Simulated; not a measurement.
Write a Python script for the program through its Python package that makes a rigid torsion scan of C2H5BBrP, SMILES C#C[B@@H-]([PH3+])Br. Level of theory (for the species named): CAM-B3LYP, def2-SVP basis, multiplicity 1.

```xyz
10

C     2.0300    1.2570   -0.5413
C     1.2408    0.4992   -0.0353
B     0.2298   -0.4710    0.6132
P    -1.4855   -0.1941   -0.1398
Br    0.8096   -2.3656    0.2791
H     2.7227    1.9222   -0.9856
H     0.1844   -0.2709    1.7864
H    -1.4343   -0.4311   -1.5265
H    -2.4053   -1.0787    0.4543
H    -1.8922    1.1329    0.0955
```

The script, `torsion.py`:
```python
# -*- coding: utf-8 -*-
"""Energy of C2H5BBrP as one group turns about a bond."""

import dft as az
from ase import Atoms

BASIS = "def2-SVP"
XC = "cam_b3lyp"
FMAX = 0.02

atoms = Atoms(["C", "C", "B", "P", "Br", "H", "H", "H", "H", "H"], positions=[
    (2.03, 1.257, -0.5413),
    (1.2408, 0.4992, -0.0353),
    (0.2298, -0.471, 0.6132),
    (-1.4855, -0.1941, -0.1398),
    (0.8096, -2.3656, 0.2791),
    (2.7227, 1.9222, -0.9856),
    (0.1844, -0.2709, 1.7864),
    (-1.4343, -0.4311, -1.5265),
    (-2.4053, -1.0787, 0.4543),
    (-1.8922, 1.1329, 0.0955),
])

# start the scan from a relaxed geometry
first = (
    az.Crystal.molecule_from_ase(atoms).calculation()
    .basis(gaussian=BASIS)  # the orbital basis, by name
    .functional(XC)
    .relax(force_tolerance=FMAX, max_steps=80)
)
atoms.positions = first.run(threads=1, backend="cpu").report["positions_ang"]

start = atoms.get_dihedral(1, 2, 3, 7)
energies = {}
for turn in range(0, 121, 15):
    turned = atoms.copy()
    turned.set_dihedral(1, 2, 3, 7, start + turn, indices=[3, 7, 8, 9])
    base = (
        az.Crystal.molecule_from_ase(turned).calculation()
        .basis(gaussian=BASIS)  # the orbital basis, by name
        .functional(XC)
    )
    energies[round((start + turn) % 360)] = base.run(threads=1, backend="cpu").report["free_energy_ev"]
floor = min(energies.values())
print("dihedral C1-B2-P3-H7 (deg)   E - E(min) (kJ/mol)")
for angle, e in sorted(energies.items()):
    print(f"{angle:8d} {96.485332 * (e - floor):14.3f}  " + "#" * int(30 * (e - floor) / max(max(energies.values()) - floor, 1e-9)))
```

```console
$ python torsion.py
dihedral C1-B2-P3-H7 (deg)   E - E(min) (kJ/mol)
      61          0.000
      76          2.201  ####
      91          7.561  ##############
     106         13.086  #########################
     121         15.483  ##############################
     136         13.286  #########################
     151          7.939  ###############
     166          2.735  #####
     181          0.655  #
```

The scan is rigid and the energies are electronic, in a modest basis. With rigid groups the curve can differ much from the relaxed path, the start wasn't checked as a minimum of this torsion, and equivalent turns needn't return to the same energy. Hardware and time: 3.4 min on 1 thread of Arm Neoverse N1 (shared host), peak memory 0.43 GiB.
